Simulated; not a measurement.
**Hf2Te3F2: a trial structure relaxed**

Aim: relax a trial structure of Hf2Te3F2 and see where it ends.

Computed with an electronic-structure code (DFT PBE, scalar-relativistic, plane waves, PAW, unless a step's input says otherwise).

## Step 1: The starting structure

The structure is tetragonal, space group P4/mmm (No. 123). Conventional cell: a = 5.069 Å, b = 5.069 Å, c = 6.281 Å, α = 90.00°, β = 90.00°, γ = 90.00°. Hf (site symmetry 4/mmm) has 4 Te at 2.53 Å in its first shell of neighbours. Hf (site symmetry 4/mmm) is surrounded by 4 F at 2.53 Å. Te (site symmetry mmm) is surrounded by 2 Hf at 2.53 Å and 2 Te at 2.53 Å. Around Te (site symmetry 4/mmm) lie 4 Te at 2.53 Å. F (site symmetry mmm) has 2 Hf at 2.53 Å in its first shell of neighbours.

Structure file:

```
Hf Te F
1.0
     5.06904    0.00000    0.00000
     0.00000    5.06904    0.00000
     0.00000    0.00000    6.28092
Hf Te F
2 3 2
Cartesian
  0.0000 0.0000 0.0000
  2.5345 2.5345 3.1405
  2.5345 0.0000 0.0000
  0.0000 2.5345 0.0000
  2.5345 2.5345 0.0000
  2.5345 0.0000 3.1405
  0.0000 2.5345 3.1405
```

Recipe of the guess: random cell by space group and Wyckoff sites (P4/mmm, No. 123). Lengths come from tabulated atomic sizes and are only a guess.

## Step 2: A first look at the guess

input.yaml reads:

```yaml
crystal:
  lattice:
    - [5.06903781, 0.0, 0.0]
    - [0.0, 5.06903781, 0.0]
    - [0.0, 0.0, 6.28092213]
  atoms:
    - { symbol: Hf, position: [0.0, 0.0, 0.0] }
    - { symbol: Hf, position: [0.5, 0.5, 0.5] }
    - { symbol: Te, position: [0.5, 0.0, 0.0] }
    - { symbol: Te, position: [0.0, 0.5, 0.0] }
    - { symbol: Te, position: [0.5, 0.5, 0.0] }
    - { symbol: F, position: [0.5, 0.0, 0.5] }
    - { symbol: F, position: [0.0, 0.5, 0.5] }
basis:
  ecutwfc: 420
kpoints:
  mp_grid: { grid: [4, 4, 4] }
hamiltonian:
  xc: pbe
scf:
  occupations: { method: gaussian, width: 0.1 }
  lower_state_search: "off"
output:
  forces: true
  stress: true
  eigenvalues: true
```

On the command line:

```console
dft run input.yaml --threads 1 --pin off --max-ram 2560MiB --backend cpu --events-out ev --progress --plain --runs-dir out
```

Output, shortened:

```text
Warning: RAYON_NUM_THREADS=1 ignored (pool sized by the plan → 1); use --threads N
[...]
Pseudopotentials: kind: paw
Pseudopotential: Hf, paw, valence charge 26, recommended cutoff 420 eV (normal), Hf.paw
Pseudopotential: Te, paw, valence charge 16, recommended cutoff 420 eV (normal), Te.paw
Pseudopotential: F, paw, valence charge 7, recommended cutoff 420 eV (normal), F.paw
Functional definition: PBE
[...]
Crystal: 7 atoms, lattice volume = 161.389 Å³
Basis set: ecut = 420 eV, 3161 PW (Γ), exchange–correlation on 72×72×90 points (8 copies of the dense FFT grid, shifted against one another)
Bands: 69, of which v1, the nominal top of the filled ones, is band 57 counted from 1 (56 counted from 0)
Symmetry: 16 space group operations
[...]
Free energy (F): -53991.350482 eV
[...]
E sigma→0 (E₀):  -53991.338187 eV
Entropy (-TS):   -0.024590 eV (-3.513 meV/atom)
Fermi energy:    12.407633 eV
[...]
--- Forces (eV/Å), atoms counted from 1 ---
  atom   1  Hf    -0.00000000    -0.00000000     0.00000000
  atom   2  Hf     0.00000000     0.00000000     0.00000000
  atom   3  Te     0.00000000     0.00000000     0.00000000
  atom   4  Te     0.00000000     0.00000000     0.00000000
  atom   5  Te     0.00000000     0.00000000     0.00000000
  atom   6  F      0.00000000    -0.00000000     0.00000000
  atom   7  F      0.00000000     0.00000000     0.00000000
[...]
--- Stress (GPa, compression-positive) ---
       38.817400       0.000000       0.000000
        0.000000      38.817400       0.000000
        0.000000       0.000000      -1.429148
  P = ⅓ Tr σ = 25.4019 GPa (254.019 kbar)
--- Band table (eV; the first three rows and the last of 18) ---
[...]
```

It took 12 s on 1 thread of Intel Xeon at 2.60GHz (Ice Lake), shared host; peak memory 0.56 GiB.

The probe gives pressure 25.4 GPa, largest force 0.00 eV/Å, gap on this mesh none (metal). A cheap, loose relaxation comes first.

(Part 1 of 4 ends here.)
